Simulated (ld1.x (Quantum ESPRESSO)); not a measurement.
# A PAW potential for Cd, from input to tests, part 2 of 2

Aim: build the potential from the settings below, then test how well it stands in for the atom: other configurations, scattering, ghost states and the plane-wave cutoff that it needs.

ld1.x (Quantum ESPRESSO) 7.5; PBE, scalar-relativistic. The steps go on from the part before.

### Step 3. Configuration tests

The input, Cd.test.in:

```
 &input
   title='Cd', zed=48., rel=1, dft='PBE', iswitch=2,
   config='[Kr] 4d10 4f-2 5s1.75 5p0.25'
 /
 &test
   file_pseudo='Cd.UPF', nconf=8,
   configts(1)='4s2 4p6 4d10 5s1.75 5p0.25',
   configts(2)='4s2 4p6 4d10 5s2 5p0',
   configts(3)='4s2 4p6 4d10 5s1 5p0',
   configts(4)='4s2 4p6 4d10 5s0 5p0',
   configts(5)='4s1 4p6 4d10 5s2 5p0',
   configts(6)='4s2 4p6 4d10 5s0 5p2',
   configts(7)='4s2 4p6 4d9 5s0 5p0',
   configts(8)='4s2 4p5 4d10 5s2 5p0'
 /
```

Run with:

```bash
$ ld1.x < Cd.test.in > Cd.test.out
```

Cd.test.out, the pseudopotential blocks:

```text
     ---------------------- Testing the pseudopotential ----------------------

     Cd
     scalar relativistic calculation

     atomic number is 48.00   valence charge is 20.00
     dft =SLA  PW   PBX  PBC   lsd =0 sic =0 latt =0  beta=0.20 tr2=1.0E-14
     mesh =1239 r(mesh) =  99.86297 xmin = -7.00 dx = 0.01250

     n l     nl             e AE (Ry)        e PS (Ry)    De AE-PS (Ry)
     1 0     4S   1( 2.00)       -7.82444       -7.82435       -0.00008
     2 1     4P   1( 6.00)       -4.96179       -4.96164       -0.00016
     3 2     4D   1(10.00)       -0.90116       -0.90114       -0.00003
     2 0     5S   1( 1.75)       -0.44209       -0.44207       -0.00002
     3 1     5P   1( 0.25)       -0.10637       -0.10637       -0.00000

     eps = 9.6E-16  iter =  8

     Etot =  -11189.230616 Ry,   -5594.615308 Ha, -152237.238040 eV
     Etotps =  -606.027056 Ry,    -303.013528 Ha,   -8245.418151 eV

     Ekin =     444.455689 Ry,     222.227845 Ha,    6047.127715 eV
     Encl =   -1032.393762 Ry,    -516.196881 Ha,  -14046.432713 eV
     Ehrt =     290.475432 Ry,     145.237716 Ha,    3952.119585 eV
     Ecxc =    -308.564415 Ry,    -154.282207 Ha,   -4198.232738 eV
     (Ecc =      -1.276117 Ry,      -0.638059 Ha,     -17.362458 eV)

     ---------------------- End of pseudopotential test ----------------------

     ---------------------- Testing the pseudopotential ----------------------

     Cd
     [...]
     n l     nl             e AE (Ry)        e PS (Ry)    De AE-PS (Ry)
     1 0     4S   1( 2.00)       -7.78479       -7.78471       -0.00008
     2 1     4P   1( 6.00)       -4.92199       -4.92184       -0.00015
     3 2     4D   1(10.00)       -0.86235       -0.86232       -0.00003
     2 0     5S   1( 2.00)       -0.41595       -0.41592       -0.00002
     3 1     5P   1( 0.00)       -0.08698       -0.08698       -0.00000

     eps = 3.6E-15  iter =  9

     Etot =  -11189.313619 Ry,   -5594.656809 Ha, -152238.367353 eV
     Etotps =  -606.110065 Ry,    -303.055033 Ha,   -8246.547546 eV
     dEtot_ae =      -0.083003 Ry
     dEtot_ps =      -0.083009 Ry,   Delta E=       0.000006 Ry

     [...]
     ---------------------- End of pseudopotential test ----------------------

     ---------------------- Testing the pseudopotential ----------------------

     Cd
     [...]
     n l     nl             e AE (Ry)        e PS (Ry)    De AE-PS (Ry)
     1 0     4S   1( 2.00)       -8.43427       -8.43421       -0.00005
     2 1     4P   1( 6.00)       -5.57265       -5.57243       -0.00022
     3 2     4D   1(10.00)       -1.50745       -1.50744       -0.00002
     2 0     5S   1( 1.00)       -0.95974       -0.95971       -0.00002
     3 1     5P   1( 0.00)       -0.54202       -0.54203        0.00001

     eps = 7.2E-16  iter = 10

     Etot =  -11188.632128 Ry,   -5594.316064 Ha, -152229.095197 eV
     Etotps =  -605.428473 Ry,    -302.714237 Ha,   -8237.274013 eV
     dEtot_ae =       0.598488 Ry
     dEtot_ps =       0.598583 Ry,   Delta E=      -0.000095 Ry

     [...]
     ---------------------- End of pseudopotential test ----------------------

     ---------------------- Testing the pseudopotential ----------------------

     Cd
     [...]
     n l     nl             e AE (Ry)        e PS (Ry)    De AE-PS (Ry)
     1 0     4S   1( 2.00)       -9.17447       -9.17449        0.00002
     2 1     4P   1( 6.00)       -6.31349       -6.31315       -0.00034
     3 2     4D   1(10.00)       -2.23756       -2.23755       -0.00000
     2 0     5S   1( 0.00)       -1.56658       -1.56657       -0.00001
     3 1     5P   1( 0.00)       -1.07267       -1.07283        0.00016

     eps = 6.1E-15  iter = 11

     Etot =  -11187.373385 Ry,   -5593.686692 Ha, -152211.969123 eV
     Etotps =  -604.169529 Ry,    -302.084764 Ha,   -8220.145199 eV
     dEtot_ae =       1.857231 Ry
     dEtot_ps =       1.857528 Ry,   Delta E=      -0.000296 Ry

     [...]
     ---------------------- End of pseudopotential test ----------------------

     ---------------------- Testing the pseudopotential ----------------------

     Cd
     [...]
     n l     nl             e AE (Ry)        e PS (Ry)    De AE-PS (Ry)
     1 0     4S   1( 1.00)       -8.93813       -8.93933        0.00120
     2 1     4P   1( 6.00)       -6.04628       -6.04845        0.00217
     3 2     4D   1(10.00)       -1.88772       -1.88824        0.00052
     2 0     5S   1( 2.00)       -1.08021       -1.08023        0.00001
     3 1     5P   1( 0.00)       -0.61603       -0.61648        0.00045

     eps = 9.4E-16  iter = 12

     Etot =  -11180.970336 Ry,   -5590.485168 Ha, -152124.851203 eV
     Etotps =  -597.762944 Ry,    -298.881472 Ha,   -8132.979180 eV
     dEtot_ae =       8.260280 Ry
     dEtot_ps =       8.264112 Ry,   Delta E=      -0.003832 Ry

     [...]
     ---------------------- End of pseudopotential test ----------------------

     ---------------------- Testing the pseudopotential ----------------------

     Cd
     [...]
     n l     nl             e AE (Ry)        e PS (Ry)    De AE-PS (Ry)
     1 0     4S   1( 2.00)       -8.05360       -8.05327       -0.00033
     2 1     4P   1( 6.00)       -5.19170       -5.19122       -0.00048
     3 2     4D   1(10.00)       -1.12300       -1.12284       -0.00016
     2 0     5S   1( 0.00)       -0.58278       -0.58271       -0.00007
     3 1     5P   1( 2.00)       -0.20444       -0.20442       -0.00003

     eps = 6.8E-16  iter = 11

     Etot =  -11188.602876 Ry,   -5594.301438 Ha, -152228.697212 eV
     Etotps =  -605.399284 Ry,    -302.699642 Ha,   -8236.876875 eV
     dEtot_ae =       0.627739 Ry
     dEtot_ps =       0.627772 Ry,   Delta E=      -0.000033 Ry

     [...]
     ---------------------- End of pseudopotential test ----------------------

     ---------------------- Testing the pseudopotential ----------------------

     Cd
     [...]
     n l     nl             e AE (Ry)        e PS (Ry)    De AE-PS (Ry)
     1 0     4S   1( 2.00)      -10.39555      -10.39631        0.00076
     2 1     4P   1( 6.00)       -7.51668       -7.51731        0.00063
     3 2     4D   1( 9.00)       -3.36791       -3.36818        0.00027
     2 0     5S   1( 0.00)       -2.37125       -2.37131        0.00006
     3 1     5P   1( 0.00)       -1.77919       -1.78077        0.00158

     eps = 7.9E-15  iter = 13

     Etot =  -11184.579779 Ry,   -5592.289889 Ha, -152173.960183 eV
     Etotps =  -601.375430 Ry,    -300.687715 Ha,   -8182.129551 eV
     dEtot_ae =       4.650837 Ry
     dEtot_ps =       4.651626 Ry,   Delta E=      -0.000789 Ry

     [...]
     ---------------------- End of pseudopotential test ----------------------

     ---------------------- Testing the pseudopotential ----------------------

     Cd
     [...]
     n l     nl             e AE (Ry)        e PS (Ry)    De AE-PS (Ry)
     1 0     4S   1( 2.00)       -8.90751       -8.90986        0.00235
     2 1     4P   1( 5.00)       -6.02005       -6.02143        0.00138
     3 2     4D   1(10.00)       -1.87129       -1.87238        0.00109
     2 0     5S   1( 2.00)       -1.08041       -1.08023       -0.00018
     3 1     5P   1( 0.00)       -0.61638       -0.61678        0.00040

     eps = 4.7E-16  iter = 14

     Etot =  -11183.860025 Ry,   -5591.930012 Ha, -152164.167426 eV
     Etotps =  -600.652958 Ry,    -300.326479 Ha,   -8172.299821 eV
     dEtot_ae =       5.370591 Ry
     dEtot_ps =       5.374098 Ry,   Delta E=      -0.003507 Ry

     [...]
     ---------------------- End of pseudopotential test ----------------------
```

Excitation and ionisation energies from 4s2 4p6 4d10 5s1.75 5p0.25, with the error of the potential. The frozen-core shift comes from a second all-electron run, not shown, with the core orbitals held at their reference shape; it is that run's ΔE less the relaxed one.

```csv
valence configuration,charge,ΔE all-electron (eV),error AE − PS (meV),frozen-core shift (meV)
4s2 4p6 4d10 5s2 5p0,0,-1.129,+0.1,-0.2
4s2 4p6 4d10 5s1 5p0,+1,8.143,-1.3,+1.6
4s2 4p6 4d10 5s0 5p0,+2,25.269,-4.0,+4.4
4s1 4p6 4d10 5s2 5p0,+1,112.387,-52,+32
4s2 4p6 4d10 5s0 5p2,0,8.541,-0.4,+1.3
4s2 4p6 4d9 5s0 5p0,+3,63.278,-11,+3.2
4s2 4p5 4d10 5s2 5p0,+1,73.071,-48,+33
```

### Step 4. Scattering by logarithmic derivatives

Taken from the files of the generation run. The phase is arctan(r·u′/u) with u = r·R, unwrapped, with energies in Ry. A pole is an energy at which the radial function vanishes at the test radius. The pseudo phase is shifted by a multiple of π to meet the all-electron one at the reference energy. Levels narrower than the energy grid can be missing from the poles. Left out: s, where the overlap operator is not positive , so their phases aren't trusted. The last column is the largest difference on the grid between −1 and +1 Ry.

```tsv
channel	radius (bohr)	reference (Ry)	poles AE	poles PS	window around the reference with phases within 0.05 rad (Ry)	largest difference near zero (rad)
p	2.06	-0.11	-4.82	-4.82	the whole range	0.006
d	2.06	-0.90	-0.33	-0.33	the whole range	0.000
f	2.06	-0.15	4.51	4.75	below 2.6	0.000
```

Phases (rad) along the scan:

| E (Ry) | p AE | p PS | f AE | f PS |
| --- | --- | --- | --- | --- |
| -10.00 | 1.405 | 1.405 | 1.428 | 1.428 |
| -9.52 | 1.400 | 1.399 | 1.425 | 1.425 |
| -9.04 | 1.394 | 1.394 | 1.422 | 1.422 |
| -8.56 | 1.388 | 1.387 | 1.419 | 1.419 |
| -8.08 | 1.380 | 1.379 | 1.415 | 1.415 |
| -7.60 | 1.371 | 1.370 | 1.411 | 1.411 |
| -7.12 | 1.359 | 1.358 | 1.407 | 1.407 |
| -6.64 | 1.344 | 1.343 | 1.402 | 1.402 |
| -6.16 | 1.319 | 1.318 | 1.397 | 1.397 |
| -5.68 | 1.267 | 1.266 | 1.391 | 1.391 |
| -5.20 | 0.884 | 0.881 | 1.385 | 1.385 |
| -4.72 | -1.633 | -1.633 | 1.379 | 1.379 |
| -4.24 | -1.737 | -1.738 | 1.371 | 1.371 |
| -3.76 | -1.776 | -1.777 | 1.363 | 1.363 |
| -3.28 | -1.805 | -1.806 | 1.353 | 1.353 |
| -2.80 | -1.833 | -1.834 | 1.342 | 1.342 |
| -2.32 | -1.863 | -1.863 | 1.329 | 1.329 |
| -1.84 | -1.898 | -1.899 | 1.313 | 1.313 |
| -1.36 | -1.942 | -1.943 | 1.295 | 1.295 |
| -0.88 | -2.002 | -2.003 | 1.272 | 1.272 |
| -0.40 | -2.089 | -2.089 | 1.242 | 1.242 |
| 0.08 | -2.223 | -2.223 | 1.202 | 1.202 |
| 0.56 | -2.453 | -2.455 | 1.145 | 1.145 |
| 1.04 | -2.866 | -2.879 | 1.056 | 1.056 |
| 1.52 | -3.457 | -3.490 | 0.898 | 0.900 |
| 2.00 | -3.941 | -3.980 | 0.560 | 0.572 |
| 2.48 | -4.219 | -4.255 | -0.189 | -0.145 |
| 2.96 | -4.377 | -4.412 | -0.940 | -0.893 |
| 3.44 | -4.476 | -4.512 | -1.282 | -1.246 |
| 3.92 | -4.543 | -4.581 | -1.449 | -1.417 |
| 4.40 | -4.592 | -4.634 | -1.551 | -1.517 |
| 4.88 | -4.630 | -4.678 | -1.629 | -1.589 |

### Step 5. Cutoff and ghost test in a Bessel basis

This step uses the generator's waves and projectors in a separate script. Basis: spherical Bessel functions vanishing at 20 bohr, q² up to the cutoff; potential fixed at the reference.

No cutoffs are read. The overlap operator is not positive in s (lowest eigenvalue -1.668), so the test is not defined there. The ghost test is not conclusive.

### Step 6. Outcome

What follows sums up all 2 parts.

```
                                                quantity                              value
                                                 cutoffs                     not determined
                                            bound ghosts                     not determined
                            largest test error (AE − PS)  -52 meV, for 4s1 4p6 4d10 5s2 5p0
largest phase difference near zero energy, channels read                          0.006 rad
         lowest eigenvalue of the overlap (Bessel basis)                         -1.668 (s)
```

The overlap operator is not positive definite in s, so a plane-wave run would break down once the basis is large enough. The worst unpolarised test, 4s1 4p6 4d10 5s2 5p0, is off by 52 meV on 112.4 eV; by total energies transferability rates as fair. That test lies far up in energy; among those under 40 eV, nearer to bonding, the largest error is 4.0 meV. Freezing the core accounts for most of it. No cutoffs are read. Ghosts could not be judged. Near zero energy the phases of the channels with partial waves that could be evaluated agree within 0.006 rad.

Run time: the calculation behind this took 3.6 s of wall time on one thread of Arm Neoverse V1. The machine was shared with other jobs, which can slow a run.
